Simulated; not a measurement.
# CsRh: one candidate of a structure search, part 3 of 3

The task: take a trial cell of CsRh to zero force and stress.

DFT PBE, scalar-relativistic, plane waves, PAW.

## (5) Relaxing again on a mesh for the new cell

input.yaml reads:

```yaml
crystal:
  lattice:
    - [1.7150068582, 0.9901596712, 5.2357384986]
    - [-1.7150068582, 0.9901596712, 5.2357384986]
    - [0.0, -1.9803193425, 5.2357384986]
  atoms:
    - { symbol: Cs, position: [0.0, 0.0, 0.0] }
    - { symbol: Rh, position: [0.5, 0.5, 0.5] }
basis:
  ecutwfc: 420
kpoints:
  mp_grid: { grid: [18, 18, 18] }
hamiltonian:
  xc: pbe
scf:
  occupations: { method: gaussian, width: 0.1 }
output:
  forces: true
  stress: true
  eigenvalues: true
relax:
  adjacent_minimum: "off"
  f_tol: 0.01
  max_steps: 80
  cell: { stress_tol: 0.05 }
```

Launch:

```sh
dft run input.yaml --threads 1 --pin off --max-ram 2048MiB --backend cpu --events-out ev --progress --plain --runs-dir out
```

What it wrote:

```text
Warning: RAYON_NUM_THREADS=1 ignored (pool sized by the plan → 1); use --threads N
basis.fft_grid_basis auto: the FFT boxes are laid along the combinations [[1, 0, -1], [0, 1, -1], [0, 0, 1]] of the cell's own vectors, 3.430, 3.430 and 5.598 Å long. The dense box has 24×24×40 points. Along the cell's own vectors, as sized, it would have 40×40×40, 2.78 times as many. Of the 12 symmetry operations that the crystal satisfies within crystal.symmetry.tolerance (time reversal apart; of a slab, those that keep its plane) the dense box along the cell's own vectors carries 12, and the one as laid loses 8 of those. basis.fft_grid_basis: typed keeps the cell's own vectors: state it where this run's energies or levels are differenced outside the engine with another run's, or held beside a run that keeps those vectors.
Engine: dft, aarch64-unknown-linux-gnu
Pseudopotentials: kind: paw
Pseudopotential: Cs, paw, valence charge 9, recommended cutoff 420 eV (normal), Cs.paw
Pseudopotential: Rh, paw, valence charge 17, recommended cutoff 420 eV (normal), Rh.paw
Functional definition: PBE
  parameter kappa = 0.804
  parameter beta = 0.06672455060314922
  exchange = pbe_x(kappa = kappa, mu = beta*pi^2/3)
  correlation = pbe_c(beta = beta)
Crystal: 2 atoms, lattice volume = 53.346 Å³
Basis set: ecut = 420 eV, 1037 PW (Γ), FFT grids on a1−a3, a2−a3, a3, exchange–correlation on 48×48×80 points (8 copies of the dense FFT grid, shifted against one another)
Bands: 17, of which v1, the nominal top of the filled ones, is band 13 counted from 1 (12 counted from 0)
Symmetry: 12 space group operations
Space group: R-3m (ITA 166), of the structure as read, at distance tolerance 3.8e-5 Å
k-points: 580 of 5832
Non-local potential: Cs, projectors of the file, l = 0: 3, l = 1: 2, l = 2: 2, l = 3: 2
Non-local potential: Rh, projectors of the file, l = 0: 3, l = 1: 2, l = 2: 2, l = 3: 1
PAW form: soft (Blöchl's): semilocal exchange-correlation on the pseudo side does not see the compensation charge
PAW one-centre angular grid: Cs, 194 points (default); XC on 64 Gauss nodes
PAW one-centre angular grid: Rh, 590 points (default); XC on 64 Gauss nodes
Initial density: superposition of atomic densities (neutral atoms: chi_scale 0, normalization atom), corrected by the library's trained network
Initial wavefunctions: pseudopotential atomic-orbital guess
Functional: x = pbe(κ = 0.804, μ = 0.2195149727645171), c = pbe(β = 0.06672455060314922)
SCF iter   1: F=—  HF=-12071.142810 eV  |F-HF|=—  |Δ(HF+E_count)|=         —  Δρ=6.51e-3  dr2=1.24e-2  ethr=1.77e-3  ⟨swp⟩=5.3  Hψ=50406  notcnv=0
preconditioner: auto → Kerker (q_TF=auto, 2.420 Å⁻¹)  [metal: Δε(μ)=0.006 eV  Ē_g=7.237 eV  σ=0.100 eV  W_gap=0.04  n_scr=16 (ndim 8)  ℏωp=20.3 eV  f_vac=0.000  D(μ)=2.46/eV (n_scr^D=22)]
SCF iter   2: F=—  HF=-12071.142262 eV  |F-HF|=—  |Δ(HF+E_count)|=   5.48e-4  Δρ=3.06e-3  dr2=2.78e-3  ethr=4.77e-5  ⟨swp⟩=1.0  Hψ=14513  notcnv=0
SCF iter   3: F=—  HF=-12071.142016 eV  |F-HF|=—  |Δ(HF+E_count)|=   2.46e-4  Δρ=1.03e-3  dr2=1.04e-3  ethr=1.07e-5  ⟨swp⟩=1.0  Hψ=9860  notcnv=0
SCF iter   4: F=—  HF=-12071.141828 eV  |F-HF|=—  |Δ(HF+E_count)|=   1.88e-4  Δρ=3.20e-4  dr2=2.32e-4  ethr=4.00e-6  ⟨swp⟩=1.4  Hψ=11674  notcnv=0
SCF iter   5: F=—  HF=-12071.141782 eV  |F-HF|=—  |Δ(HF+E_count)|=   4.62e-5  Δρ=8.76e-5  dr2=9.70e-6  ethr=8.94e-7  ⟨swp⟩=2.3  Hψ=14608  notcnv=0
SCF iter   6: F=—  HF=-12071.141779 eV  |F-HF|=—  |Δ(HF+E_count)|=   2.84e-6  Δρ=2.98e-5  dr2=9.55e-7  ethr=3.73e-8  ⟨swp⟩=1.8  Hψ=13097  notcnv=0
SCF iter   7: F=-12071.141779 eV  HF=-12071.141779 eV  |F-HF|=1.79e-8  |Δ(HF+E_count)|=   2.25e-8  Δρ=7.26e-6  dr2=5.17e-8  ethr=3.85e-10  ⟨swp⟩=3.0  Hψ=37977  notcnv=0
the search or the solves at the SCF's close seem to have found levels that the self-consistency loop had missed (the run counts 1). By its estimate they hold under 1e-12 electrons; where the run keeps them, the occupations were computed again with them
SCF 1 converged in 7 iterations: F = -12071.141779 eV  dr2 = 5.17e-8
relax step   1: F+E_penalty+E_count = -12071.14177908 eV  Δ(F+E_penalty+E_count) = +0.000e0 eV  max|allowed force component| = 1.683e-29 eV/Å  Δτ_max = 0.0000 Å  P = -0.032 GPa  Ω = 53.346 Å³  (7 SCF iters, dr2 threshold 1.00e-7 eV, accepted)
Initial density: handed on by an earlier stage of this run
Initial wavefunctions: pseudopotential atomic-orbital guess (no wavefunctions were taken with the density)
iter 1 solved again at ethr=1.86e-6 eV; its pass at ethr=3.10e-3 eV (dr2=4.84e-4 eV) is discarded
SCF iter   1: F=—  HF=-12071.141780 eV  |F-HF|=—  |Δ(HF+E_count)|=         —  Δρ=7.45e-6  dr2=5.12e-8  ethr=1.86e-6  ⟨swp⟩=2.7  Hψ=73198  notcnv=0
eigensolver tolerance schedule: the retry pair's looser diagonalisation over-reported the residual by 9438.94 of it (diagonalisation noise at an unbounded share of the residual, at the tolerance the schedule requests for it); recorded, not acted on — ethr = c·dr2/N_el stays at c = 1.0e-1
preconditioner: auto → Kerker (q_TF=auto, 2.420 Å⁻¹)  [metal: Δε(μ)=0.002 eV  Ē_g=7.232 eV  σ=0.100 eV  W_gap=0.01  n_scr=16 (ndim 8)  ℏωp=20.3 eV  f_vac=0.000  D(μ)=2.48/eV (n_scr^D=22)]
SCF iter   2: F=—  HF=-12071.141779 eV  |F-HF|=—  |Δ(HF+E_count)|=   1.05e-6  Δρ=4.94e-6  dr2=2.79e-8  ethr=1.97e-10  ⟨swp⟩=2.9  Hψ=20106  notcnv=0
SCF iter   3: F=—  HF=-12071.141779 eV  |F-HF|=—  |Δ(HF+E_count)|=   3.79e-9  Δρ=2.11e-6  dr2=2.39e-9  ethr=1.07e-10  ⟨swp⟩=2.5  Hψ=14539  notcnv=0
SCF iter   4: F=—  HF=-12071.141779 eV  |F-HF|=—  |Δ(HF+E_count)|=  1.84e-10  Δρ=7.89e-7  dr2=6.17e-10  ethr=9.18e-12  ⟨swp⟩=1.9  Hψ=14273  notcnv=0
SCF iter   5: F=—  HF=-12071.141779 eV  |F-HF|=—  |Δ(HF+E_count)|=  9.09e-11  Δρ=2.60e-7  dr2=8.55e-11  ethr=2.37e-12  ⟨swp⟩=2.6  Hψ=14928  notcnv=0
SCF iter   6: F=-12071.141779 eV  HF=-12071.141779 eV  |F-HF|=3.64e-12  |Δ(HF+E_count)|=  1.64e-11  Δρ=9.55e-8  dr2=1.05e-11  ethr=1.00e-12  ⟨swp⟩=5.1  Hψ=40296  notcnv=0
SCF 2 converged in 6 iterations: F = -12071.141779 eV  dr2 = 1.05e-11
relax step   2: F+E_penalty+E_count = -12071.14177911 eV  Δ(F+E_penalty+E_count) = -2.442e-8 eV  max|allowed force component| = 5.154e-29 eV/Å  Δτ_max = 0.0000 Å  P = -0.032 GPa  Ω = 53.346 Å³  stress off target by 4.48e-2 GPa  SCF on the basis re-selected at this cell (its energy is not comparable with the rows above)  (6 SCF iters)
basis re-selected at this cell: Δ(F+E_penalty+E_count) = -2.442e-8 eV, ΔP = -0.000 GPa vs the last step (what re-selecting the basis moved, of the pressure what is left beyond the Pulay correction that the steps carried, after the strain that the cell walked since its last selection, with what the two solves' SCF thresholds leave and, on support functions, any second-order correction that the steps lacked; it is no measure of the basis error at this ecutwfc). This SCF's stress stands 4.48e-2 GPa from its target on what of the cell is left free (relax.cell.stress_tol is 5.00e-2 GPa) and its largest allowed force component is 5.15e-29 eV/Å (relax.f_tol is 1.00e-2 eV/Å): within both
SCF converged after 6 iterations
Free energy (F): -12071.141779 eV
Harris-Foulkes:  -12071.141779 eV  (|F-HF|=3.64e-12)
Internal energy: -12071.129379 eV  (E = F + TS)
E sigma→0 (E₀):  -12071.135579 eV
Entropy (-TS):   -0.012400 eV (-6.200 meV/atom)
Fermi energy:    11.499177 eV
--- Per-component energies (eV) ---
  E_band       = -232.629163
  E_kinetic    = 720.795249
  E_local      = -2724.969498  (includes V_loc(G=0)·N_el)
  E_nonlocal   = 391.502628
  E_hartree    = 1040.424677
  E_xc         = -395.519289
  E_vxc        = -404.121420  (∫ρ·V_xc dr)
  E_paw        = -8656.768445  (= ΣΔE_a)
  E_vpaw       = -296.686375  (= ΣTr[D̂ρ^β])
  E_aug_tail   = 0.000894  (compensation charges beyond the density's cutoff)
  E_ewald      = -2446.595596
  E_smearing   = -0.012400  (= −TS)
  E_closure    = 0.000000  (closes the sum)
  Σ components = -12071.141779   (vs F -12071.141779, Δ=0.00e0)
--- Forces (eV/Å), atoms counted from 1 ---
  atom   1  Cs     0.00000000    -0.00000000     0.00000000
  atom   2  Rh    -0.00000000     0.00000000    -0.00000000
  max |Σ_I F_I| component: 9.89e-29 eV/Å
--- Stress (GPa, compression-positive) ---
       -0.044812       0.000000       0.000000
        0.000000      -0.044812      -0.000000
        0.000000      -0.000000      -0.007043
  P = ⅓ Tr σ = -0.0322 GPa (-0.322 kbar)
--- Band table (eV; the first three rows and the last of 580) ---
  k-point 0: bands = ["-65.2965", "-33.3046", "-33.3046", "-33.0821", "-11.4306", "1.7798", "4.0733", "4.0733", "8.4050", "10.4907", "10.6151", "10.6151", "11.1670", "11.1670", "14.4711", "17.1318", "17.1318"]
  k-point 1: bands = ["-65.2964", "-33.3057", "-33.3049", "-33.0819", "-11.4081", "1.7995", "3.9010", "4.0374", "8.4776", "10.5454", "10.5944", "10.6446", "11.1551", "11.1739", "14.6115", "16.7603", "17.1383"]
  k-point 2: bands = ["-65.2962", "-33.3090", "-33.3057", "-33.0816", "-11.3424", "1.8570", "3.4406", "3.9366", "8.6850", "10.5315", "10.6834", "10.7310", "11.1223", "11.1914", "14.9260", "16.2329", "16.6893"]
  k-point 579: bands = ["-65.2965", "-33.3046", "-33.3046", "-33.0822", "-11.4134", "1.3868", "4.0447", "4.0447", "9.4754", "10.6993", "10.6993", "11.3263", "11.3263", "12.1693", "13.0470", "14.8980", "16.6490"]
--- Relaxed structure (1 steps of the walk, 1 accepted, 1 SCFs on fresh bases) ---
  F+E_penalty+E_count = -12071.14177911 eV   max|allowed force component| = 5.154e-29 eV/Å   (the final SCF, on the basis selected at the relaxed cell)
  cell:  # Å, volume = 53.3458 Å³
    - [1.7150068581909144, 0.9901596712219122, 5.235738498603152]
    - [-1.7150068581909144, 0.9901596712219122, 5.235738498603152]
    - [0.0, -1.9803193424938248, 5.2357384985936966]
  atoms:
    - { symbol: Cs, position: [0.0, 0.0, 0.0] }
    - { symbol: Rh, position: [0.49999999999999994, 0.49999999999999994, 0.5] }
```

Wall time 58 s (1 thread of Arm Neoverse V1, shared host); peak memory 0.72 GiB.

Step by step:

| step | energy from step 1 (eV/cell) | largest force component (eV/Å) | pressure (GPa) | volume (Å³) |
| --- | --- | --- | --- | --- |
| 1 | 0.0000 | 0.0000 | -0.03 | 53.35 |
| 2 | 0.0000 | 0.0000 | -0.03 | 53.35 |

Step 1 is the start. Step 2 repeats the geometry before it on a plane-wave basis chosen anew for that cell, so its energy need not be comparable with the rows above.

Lengths and angles in the start's conventional setting:

|  | before | after | change |
| --- | --- | --- | --- |
| a (Å) | 3.430 | 3.430 | 0.0 % |
| b (Å) | 3.430 | 3.430 | 0.0 % |
| c (Å) | 15.707 | 15.707 | 0.0 % |
| volume (Å³/atom) | 26.67 | 26.67 | 0.0 % |
| shortest distance (Å) | 3.283 | 3.283 | 0.0 % |
| space group (0.01 Å) | R-3m | R-3m | same |

Forces and stress were held to the start's 12 operations: a distortion of lower symmetry was not tested.

## (6) Summary of results

The summary covers parts 1 to 3. Changes of volume or cell count from the first structure of part 1.

```
                              quantity                                                                        value
symmetry at the end (tolerance 0.05 Å)                                                   space group R-3m (No. 166)
                     conventional cell  a = 3.430 Å, b = 3.430 Å, c = 15.707 Å, α = 90.00°, β = 90.00°, γ = 120.00°
                                volume                                                                26.67 Å³/atom
              energy over the elements                                                                +1.26 eV/atom
                       gap on the mesh                                                                 none (metal)
```

What this shows: The space group R-3m (No. 166) is kept, and the volume per atom shrinks by 60.8 % from the first guess. With a positive formation energy it can't be a ground state. No finished test with a distortion of lower symmetry is shown, so the end may be a saddle point. Other magnetic orders were not searched.
